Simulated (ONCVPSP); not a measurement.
# Tin: generating and testing an ONCV potential

Task: generate the file, and judge it by its errors in other configurations, its logarithmic derivatives, its ghosts and its cutoff.

The numbers are computed with ONCVPSP 4.0.1.1 (patched build) (PBEsol, scalar-relativistic, spin-unpolarised reference atom).

## (1) The design

The settings as typed:

```
element                 : tin (Sn, Z = 50)
type                    : optimised norm-conserving Vanderbilt (ONCV)
frozen core             : [Ar] 3d10
valence charge          : 22
reference configuration : 4s2 4p6 4d10 5s2 5p2
partial waves           : 4s+5s: rc 1.08 bohr, ncon 4, nbas 8, qcut 10.5 1/bohr, 2 projectors; 4p+5p: rc 0.92 bohr, ncon 4, nbas 9, qcut 14 1/bohr, 3 projectors, debl 2.1 Ha; 4d: rc 0.92 bohr, ncon 4, nbas 9, qcut 12.1 1/bohr, local
local potential         : the d channel
core correction         : polynomial model core, fcfact 0.75
```

The outer shells as boxes (Hund's rule for the drawing; the calculation is spin-unpolarised):

```
[Ar] core
3d [↑↓][↑↓][↑↓][↑↓][↑↓]
4s [↑↓]
4p [↑↓][↑↓][↑↓]
4d [↑↓][↑↓][↑↓][↑↓][↑↓]
5s [↑↓]
5p [↑ ][↑ ][  ]
```

The nodes and maxima of the atom's own shells, from an earlier all-electron run, set the scale for the radii.

All-electron outer shells of the reference configuration (PBEsol, scalar-relativistic, ld1.x):

| shell | level (eV) | outermost node (bohr) | outermost maximum (bohr) |
| --- | --- | --- | --- |
| 3p | -698.48 | 0.14 | 0.30 |
| 3d | -473.39 | – | 0.25 |
| 4s | -133.74 | 0.40 | 0.74 |
| 4p | -89.56 | 0.41 | 0.79 |
| 4d | -25.79 | 0.39 | 0.88 |
| 5s | -10.59 | 0.98 | 2.01 |
| 5p | -3.71 | 1.09 | 2.55 |

## (2) The generation run

File Sn.dat:

```
# ATOM AND REFERENCE CONFIGURATION
# atsym  z   nc   nv     iexc    psfile
  Sn 50.00    6    5  -116133      upf
#
#   n    l    f
    1    0    2.00
    2    0    2.00
    2    1    6.00
    3    0    2.00
    3    1    6.00
    3    2   10.00
    4    0    2.00
    4    1    6.00
    4    2   10.00
    5    0    2.00
    5    1    2.00
#
# PSEUDOPOTENTIAL AND OPTIMIZATION
# lmax
    2
#
#   l,   rc,      ep,       ncon, nbas, qcut
    0    1.08    0.00    4    8   10.50
    1    0.92    0.00    4    9   14.00
    2    0.92    0.00    4    9   12.10
#
# LOCAL POTENTIAL
# lloc, lpopt,  rc(5),   dvloc0
    2    5    0.92    0.00
#
# VANDERBILT-KLEINMAN-BYLANDER PROJECTORs
# l, nproj, debl
    0    2    2.80
    1    3    2.10
    2    0    0.30
#
# MODEL CORE CHARGE
# icmod, fcfact, rcfact
    1    0.75    0.00
#
# LOG DERIVATIVE ANALYSIS
# epsh1, epsh2, depsh
   -6.00    5.00    0.04
#
# OUTPUT GRID
# rlmax, drl
    6.00    0.01
#
# TEST CONFIGURATIONS
# ncnf
    4
# nvcnf
#   n    l    f
    5
    4    0    2.00
    4    1    6.00
    4    2   10.00
    5    0    2.00
    5    1    1.00
#
    5
    4    0    2.00
    4    1    6.00
    4    2   10.00
    5    0    2.00
    5    1    0.00
#
    5
    4    0    2.00
    4    1    6.00
    4    2   10.00
    5    0    1.00
    5    1    0.00
#
    5
    4    0    2.00
    4    1    6.00
    4    2   10.00
    5    0    1.00
    5    1    3.00
#
```

Command:

```bash
$ oncvpsp.x < Sn.dat > Sn.out
```

What the program wrote to Sn.out (without the consistency checks and plot data):

```text
ONCVPSP  (Optimized Norm-Conservinng Vanderbilt PSeudopotential)
scalar-relativistic version 4.0.1.1, modified

#   n    l    f        energy (Ha)
    1    0    2.00    -1.0656935E+03
    2    0    2.00    -1.6089060E+02
    2    1    6.00    -1.4445614E+02
    3    0    2.00    -3.1038288E+01
    3    1    6.00    -2.5668682E+01
    3    2   10.00    -1.7396687E+01
    4    0    2.00    -4.9150172E+00
    4    1    6.00    -3.2914150E+00
    4    2   10.00    -9.4784630E-01
    5    0    2.00    -3.8937506E-01
    5    1    2.00    -1.3629713E-01

Reference configufation results
  iterations    25
  all-electron total energy (Ha)   -6.17445273D+03

Begin loop to  construct optimized pseudo wave functions
and semi-local pseudopoentials for all angular momenta

Calculating optimized projector #   1

 for l=   0

    Fraction of norm inside rc  0.837945
    Optimizing pswf for qcut=  10.51 a_B^-1,  ecut=  55.27 Ha
    Residual kinetic energy error=  4.12D-05 Ha

    Energy error per electron        Cutoff
         Ha          eV             Ha
         0.01000     0.27211       37.79
         0.00100     0.02721       45.87
         0.00010     0.00272       52.56
         0.00001     0.00027      125.35

Calculating optimized projector #   2

 for l=   0

    Fraction of norm inside rc  0.045499
    Optimizing pswf for qcut=  10.51 a_B^-1,  ecut=  55.27 Ha
    Residual kinetic energy error=  1.65D-05 Ha

    Energy error per electron        Cutoff
         Ha          eV             Ha
         0.01000     0.27211       31.87
         0.00100     0.02721       42.09
         0.00010     0.00272       49.89
         0.00001     0.00027       59.35

   Wellstate for l =  1  n =  6
     eigenvalue =   1.9637
     asymptotic potential =   2.4637
     half-point radius =  2.8663

Calculating optimized projector #   1

 for l=   1

    Fraction of norm inside rc  0.583061
    Optimizing pswf for qcut=  13.99 a_B^-1,  ecut=  97.90 Ha
    Residual kinetic energy error=  1.19D-06 Ha

    Energy error per electron        Cutoff
         Ha          eV             Ha
         0.01000     0.27211       54.65
         0.00100     0.02721       69.58
         0.00010     0.00272       81.15
         0.00001     0.00027       90.18

Calculating optimized projector #   2

 for l=   1

    Fraction of norm inside rc  0.025746
    Optimizing pswf for qcut=  13.99 a_B^-1,  ecut=  97.90 Ha
    Residual kinetic energy error=  1.74D-06 Ha

    Energy error per electron        Cutoff
         Ha          eV             Ha
         0.01000     0.27211       28.35
         0.00100     0.02721       51.59
         0.00010     0.00272       65.63
         0.00001     0.00027       76.21

Calculating optimized projector #   3

 for l=   1

    Fraction of norm inside rc  0.038048
    Optimizing pswf for qcut=  13.99 a_B^-1,  ecut=  97.90 Ha
    Residual kinetic energy error=  5.98D-06 Ha

    Energy error per electron        Cutoff
         Ha          eV             Ha
         0.01000     0.27211       40.08
         0.00100     0.02721       58.87
         0.00010     0.00272       72.74
         0.00001     0.00027       87.28

Calculating optimized projector #   1

 for l=   2

    Fraction of norm inside rc  0.388570
    Optimizing pswf for qcut=  12.08 a_B^-1,  ecut=  73.02 Ha
    Residual kinetic energy error=  1.52D-05 Ha

    Energy error per electron        Cutoff
         Ha          eV             Ha
         0.01000     0.27211       37.42
         0.00100     0.02721       49.36
         0.00010     0.00272       61.05
         0.00001     0.00027      101.18

Construct Vanderbilt / Kleinmman-Bylander projectors

B matrix Hermiticity error, ll=   0
   1   2    8.7391E-04

  Orthonormal projector coefficients  2.1796E+01  1.3724E+00

B matrix Hermiticity error, ll=   1
   1   2    4.1542E-04
   1   3   -9.3179E-04
   2   3    9.3379E-05

  Orthonormal projector coefficients -7.0566E+01  1.0687E+01  5.4006E-01

Model core correction analysis
  based on d2Exc/dn_idn_j

d2excae - all-electron derivatives

   -3.248550D-02   -2.866686D-02   -1.942791D-02   -1.664301D-03
   -1.074387D-03
   -2.887471D-02   -2.600108D-02   -1.796402D-02   -1.314335D-03
   -9.055274D-04
   -2.002380D-02   -1.841250D-02   -1.332873D-02   -7.531869D-04
   -5.685990D-04
   -1.785384D-03   -1.451985D-03   -8.866006D-04   -1.438629D-04
   -7.531687D-05
   -1.072614D-03   -9.034057D-04   -5.663563D-04   -7.526322D-05
   -4.282639D-05

d2excps - pseudofunction derivatives with no core correction

   -3.771043D-02   -3.298408D-02   -2.247911D-02   -2.237466D-03
   -1.344277D-03
   -3.319230D-02   -2.966495D-02   -2.052214D-02   -1.751658D-03
   -1.121348D-03
   -2.307623D-02   -2.097152D-02   -1.487708D-02   -1.063364D-03
   -7.204179D-04
   -2.358778D-03   -1.889553D-03   -1.197068D-03   -2.054554D-04
   -1.026567D-04
   -1.342512D-03   -1.119226D-03   -7.181695D-04   -1.026029D-04
   -5.560911D-05

rms 2nd derivative error    2.132077E-03

Polynomial model core charge

d2excps - pseudofunction derivatives with core correction

   -3.238688D-02   -2.930501D-02   -2.012738D-02   -1.639697D-03
   -1.097868D-03
   -2.951266D-02   -2.707442D-02   -1.889027D-02   -1.340304D-03
   -9.486688D-04
   -2.072307D-02   -1.933864D-02   -1.385202D-02   -7.949775D-04
   -6.090612D-04
   -1.760705D-03   -1.477884D-03   -9.283850D-04   -1.398194D-04
   -7.575105D-05
   -1.096091D-03   -9.465460D-04   -6.068163D-04   -7.569735D-05
   -4.439394D-05

rms 2nd derivative error    4.453274E-04

Pseudoatom total energy -213.902427

Diagnostic tests using Vanderbilt-Kleinman-Bylander pseudopotentials
  1 or more projectors used as specified by nproj input data

   l    rcore       rmatch      e in        delta e   norm test  slope test

   0   1.0836440   1.1165458  -4.9150172   0.0000009   1.0002646   1.0002886
   0   1.0836440   1.1165458  -0.3893751   0.0000271   1.0001592   1.0001182

   1   0.9220217   0.9500163  -3.2914150  -0.0000389   1.0002510   1.0003545
   1   0.9220217   0.9500163  -0.1362971   0.0000136   1.0001354   1.0001954
   1   0.9220217   0.9500163   1.9637029   0.0001829   1.0007557   1.0007557

   2   0.9220217   0.9500163  -0.9478463   0.0000370   1.0000142   0.9999937

 Testing for bound ghosts
   n   l    E NL Schr. Eq   E Basis Diag.   E Cutoff

   1   0       -4.915016       -4.914999    224.18
   2   0       -0.389348       -0.159392    224.18

       1                      -17.960175    587.47  WARNING - GHOST(-)
   2   1       -3.291454       -3.290155    587.47
   3   1       -0.136284        0.710471    587.47

 Testing for highly-localized positive-energy ghosts
       l    <radius>/rc     E Basis Diag.   E Cutoff

       0        0.762378       19.673952    224.18  WARNING - GHOST(+)

Test configuration 0

   n   l     f        eae           eps        diff
   1   0  2.0000-1065.69347824
   2   0  2.0000 -160.89059943
   2   1  6.0000 -144.45613940
   3   0  2.0000  -31.03828804
   3   1  6.0000  -25.66868241
   3   2 10.0000  -17.39668670
   4   0  2.0000   -4.91501716   -4.91501627    8.93D-07
   4   1  6.0000   -3.29141499   -3.29145385   -3.89D-05
   4   2 10.0000   -0.94784630   -0.94780932    3.70D-05
   5   0  2.0000   -0.38937506   -0.38934797    2.71D-05
   5   1  2.0000   -0.13629713   -0.13628351    1.36D-05

    Total energies and differences
      AE_ref= -6.17445273D+03  AE_tst= -6.17445273D+03  dif=  0.00D+00
      PS_ref= -2.13902427D+02  PS_tst= -2.13902427D+02  dif=  5.68D-14
      PSP excitation error= -5.68D-14

Test configuration 1

   n   l     f        eae           eps        diff
   1   0  2.0000-1065.99041963
   2   0  2.0000 -161.18606604
   2   1  6.0000 -144.75178297
   3   0  2.0000  -31.33337835
   3   1  6.0000  -25.96378595
   3   2 10.0000  -17.69174331
   4   0  2.0000   -5.20958599   -5.20956440    2.16D-05
   4   1  6.0000   -3.58598489   -3.58599577   -1.09D-05
   4   2 10.0000   -1.24153490   -1.24148483    5.01D-05
   5   0  2.0000   -0.65725532   -0.65721937    3.60D-05
   5   1  1.0000   -0.37793877   -0.37791504    2.37D-05

    Total energies and differences
      AE_ref= -6.17445273D+03  AE_tst= -6.17419923D+03  dif=  2.54D-01
      PS_ref= -2.13902427D+02  PS_tst= -2.13648880D+02  dif=  2.54D-01
      PSP excitation error= -4.12D-05

Test configuration 2

   n   l     f        eae           eps        diff
   1   0  2.0000-1066.34438910
   2   0  2.0000 -161.53686060
   2   1  6.0000 -145.10293374
   3   0  2.0000  -31.68334140
   3   1  6.0000  -26.31377313
   3   2 10.0000  -18.04164109
   4   0  2.0000   -5.55811708   -5.55807662    4.05D-05
   4   1  6.0000   -3.93439093   -3.93435581    3.51D-05
   4   2 10.0000   -1.58772769   -1.58765761    7.01D-05
   5   0  2.0000   -0.96138521   -0.96134182    4.34D-05

    Total energies and differences
      AE_ref= -6.17445273D+03  AE_tst= -6.17368576D+03  dif=  7.67D-01
      PS_ref= -2.13902427D+02  PS_tst= -2.13135315D+02  dif=  7.67D-01
      PSP excitation error= -1.38D-04

Test configuration 3

   n   l     f        eae           eps        diff
   1   0  2.0000-1066.79646050
   2   0  2.0000 -161.98282791
   2   1  6.0000 -145.54927930
   3   0  2.0000  -32.12891357
   3   1  6.0000  -26.75933905
   3   2 10.0000  -18.48697200
   4   0  2.0000   -6.00107910   -6.00118576   -1.07D-04
   4   1  6.0000   -4.37663738   -4.37660931    2.81D-05
   4   2 10.0000   -2.02339065   -2.02331220    7.84D-05
   5   0  1.0000   -1.32156417   -1.32153711    2.71D-05

    Total energies and differences
      AE_ref= -6.17445273D+03  AE_tst= -6.17254596D+03  dif=  1.91D+00
      PS_ref= -2.13902427D+02  PS_tst= -2.11995345D+02  dif=  1.91D+00
      PSP excitation error= -3.13D-04

Test configuration 4

   n   l     f        eae           eps        diff
   1   0  2.0000-1065.75073663
   2   0  2.0000 -160.94662665
   2   1  6.0000 -144.51208192
   3   0  2.0000  -31.09506810
   3   1  6.0000  -25.72543363
   3   2 10.0000  -17.45332886
   4   0  2.0000   -4.97198038   -4.97209199   -1.12D-04
   4   1  6.0000   -3.34816865   -3.34825194   -8.33D-05
   4   2 10.0000   -1.00226317   -1.00223350    2.97D-05
   5   0  1.0000   -0.42129580   -0.42127486    2.09D-05
   5   1  3.0000   -0.15935141   -0.15933750    1.39D-05

    Total energies and differences
      AE_ref= -6.17445273D+03  AE_tst= -6.17419517D+03  dif=  2.58D-01
      PS_ref= -2.13902427D+02  PS_tst= -2.13644853D+02  dif=  2.58D-01
      PSP excitation error= -1.36D-05
```

Run time: 8.1 s. Hardware: 1 thread of Neoverse-N1, shared host.

Partial waves on a coarse radial grid (AE all-electron, PS pseudo):

| r (bohr) | 4s AE | 4s PS |
| --- | --- | --- |
| 0.054 | 0.2824 | 0.0105 |
| 0.108 | 0.3777 | 0.0331 |
| 0.162 | -0.1871 | 0.0777 |
| 0.216 | -0.6315 | 0.1510 |
| 0.270 | -0.7234 | 0.2551 |
| 0.324 | -0.5277 | 0.3870 |
| 0.378 | -0.1783 | 0.5393 |
| 0.432 | 0.2126 | 0.7012 |
| 0.486 | 0.5728 | 0.8604 |
| 0.540 | 0.8654 | 1.0046 |
| 0.594 | 1.0790 | 1.1238 |
| 0.648 | 1.2151 | 1.2104 |
| 0.702 | 1.2839 | 1.2608 |
| 0.756 | 1.2984 | 1.2746 |
| 0.810 | 1.2715 | 1.2546 |
| 0.864 | 1.2156 | 1.2064 |
| 0.918 | 1.1403 | 1.1366 |
| 0.972 | 1.0539 | 1.0528 |
| 1.026 | 0.9624 | 0.9621 |
| 1.080 | 0.8702 | 0.8700 |
| 1.134 | 0.7804 | 0.7802 |
| 1.188 | 0.6952 | 0.6950 |
| 1.242 | 0.6156 | 0.6155 |
| 1.296 | 0.5425 | 0.5423 |
| 1.350 | 0.4761 | 0.4760 |
| 1.404 | 0.4163 | 0.4162 |

Densities times 4π (e/bohr³); a dash where the program caps the true core:

| r (bohr) | pseudo valence | true core | model core |
| --- | --- | --- | --- |
| 0.054 | 0.1286 | – | 731.1 |
| 0.162 | 1.626 | – | 681.2 |
| 0.270 | 7.964 | – | 503.3 |
| 0.378 | 20.67 | 313.6 | 259.3 |
| 0.486 | 34.99 | 86.24 | 85.41 |
| 0.594 | 43.3 | 20.86 | 20.86 |
| 0.702 | 42.21 | 4.774 | 4.774 |
| 0.810 | 34.53 | 1.071 | 1.071 |
| 0.918 | 25.15 | 0.2386 | 0.2386 |
| 1.026 | 17.1 | 0.05381 | 0.05381 |
| 1.134 | 11.28 | 0.01225 | 0.01225 |
| 1.242 | 7.406 | 0.002833 | 0.002833 |
| 1.350 | 4.916 | 0.0006641 | 0.0006641 |

## (3) The configuration tests of the same run

The tests as a table, with energies relative to 4s2 4p6 4d10 5s2 5p2.

```tsv
valence configuration	charge	ΔE all-electron (eV)	error AE − PS (meV)
4s2 4p6 4d10 5s2 5p1	+1	6.898	-1.1
4s2 4p6 4d10 5s2 5p0	+2	20.870	-3.8
4s2 4p6 4d10 5s1 5p0	+3	51.886	-8.5
4s2 4p6 4d10 5s1 5p3	0	7.009	-0.4
```

## (4) Does it scatter like the atom?

Taken from the files of the generation run. The phase is arctan(r·R′/R) of the radial function R, unwrapped, with energies in Ha. A pole is an energy at which the radial function vanishes at the test radius. The pseudo phase is shifted by a multiple of π to meet the all-electron one at the reference energy. Levels narrower than the energy grid can be missing from the poles. The last column is the largest difference on the grid between −0.5 and +0.5 Ha.

| channel | radius (bohr) | reference (Ha) | poles AE | poles PS | window around the reference with phases within 0.05 rad (Ha) | largest difference near zero (rad) |
| --- | --- | --- | --- | --- | --- | --- |
| s | 1.10 | -0.39 | -2.44 | -2.44 | the whole range | 0.000 |
| p | 0.93 | -0.14 | 3.45 | 3.45 | the whole range | 0.000 |
| d | 0.93 | -0.95 | none | none | the whole range | 0.001 |

Phases (rad) along the scan:

| E (Ha) | d AE | d PS | p AE | p PS |
| --- | --- | --- | --- | --- |
| -5.96 | 0.895 | 0.884 | -0.099 | -0.099 |
| -5.40 | 0.807 | 0.796 | -0.384 | -0.384 |
| -4.84 | 0.694 | 0.682 | -0.637 | -0.637 |
| -4.28 | 0.544 | 0.533 | -0.838 | -0.838 |
| -3.72 | 0.347 | 0.337 | -0.991 | -0.991 |
| -3.16 | 0.101 | 0.092 | -1.106 | -1.106 |
| -2.60 | -0.179 | -0.185 | -1.195 | -1.195 |
| -2.04 | -0.455 | -0.458 | -1.265 | -1.265 |
| -1.48 | -0.692 | -0.692 | -1.321 | -1.321 |
| -0.92 | -0.878 | -0.878 | -1.367 | -1.367 |
| -0.36 | -1.020 | -1.020 | -1.406 | -1.406 |
| 0.20 | -1.128 | -1.129 | -1.439 | -1.439 |
| 0.76 | -1.212 | -1.213 | -1.468 | -1.468 |
| 1.32 | -1.278 | -1.280 | -1.493 | -1.493 |
| 1.88 | -1.332 | -1.335 | -1.516 | -1.516 |
| 2.44 | -1.377 | -1.381 | -1.537 | -1.537 |
| 3.00 | -1.415 | -1.419 | -1.556 | -1.556 |
| 3.56 | -1.448 | -1.452 | -1.574 | -1.574 |
| 4.12 | -1.476 | -1.482 | -1.591 | -1.591 |
| 4.68 | -1.502 | -1.508 | -1.608 | -1.608 |

## (5) Convergence and ghost test

From the same output: the cutoffs (Ha) at which the residual kinetic energy of the hardest occupied pseudo-wave falls to 1 and 0.1 mHa per electron are 70 Ha and 81 Ha.

The program's own ghost test: GHOST(-) flagged for p at -488.7 eV; GHOST(+) flagged for s at 535.4 eV.

Cutoff (Ha) at which the first wave of each channel reaches a given error (Ha per electron):

| error | s | p | d |
| --- | --- | --- | --- |
| 1.0e-02 | 37.8 | 54.7 | 37.4 |
| 3.2e-03 | 42.1 | 62.6 | 43.4 |
| 1.0e-03 | 45.9 | 69.6 | 49.4 |
| 3.2e-04 | 49.1 | 75.7 | 55.2 |
| 1.0e-04 | 52.6 | 81.1 | 61.1 |
| 3.2e-05 | 59.9 | 85.9 | 67.5 |
| 1.0e-05 | 125.3 | 90.2 | 101.2 |

## (6) What came out

```
                                                quantity                               value
  cutoffs for 1 and 0.1 mHa per electron, occupied waves                     70 Ha and 81 Ha
                                            bound ghosts                     p at -488.72 eV
                                          GHOST(+) flags                         s at 535 eV
                            largest test error (AE − PS)  -8.5 meV, for 4s2 4p6 4d10 5s1 5p0
largest phase difference near zero energy, channels read                           0.001 rad
 rms error of d²Exc/dn², without and with the model core                   2.13 and 0.45 mHa
```

**Reading.** A bound ghost (p) makes it unfit for use: electrons can fall into a state that the atom doesn't have. By total energies transferability is good: the largest error is 8.5 meV on 51.9 eV, for 4s2 4p6 4d10 5s1 5p0. Atomic tests can pass in spite of a ghost, since they solve only for the levels asked. The potential is very hard: the looser tolerance needs 70 Ha. At the looser tolerance the 4p wave is the slowest; 5p needs 52 Ha. Near zero energy the phases of the channels with partial waves agree within 0.001 rad. The program also flags highly localised states, GHOST(+) (s).
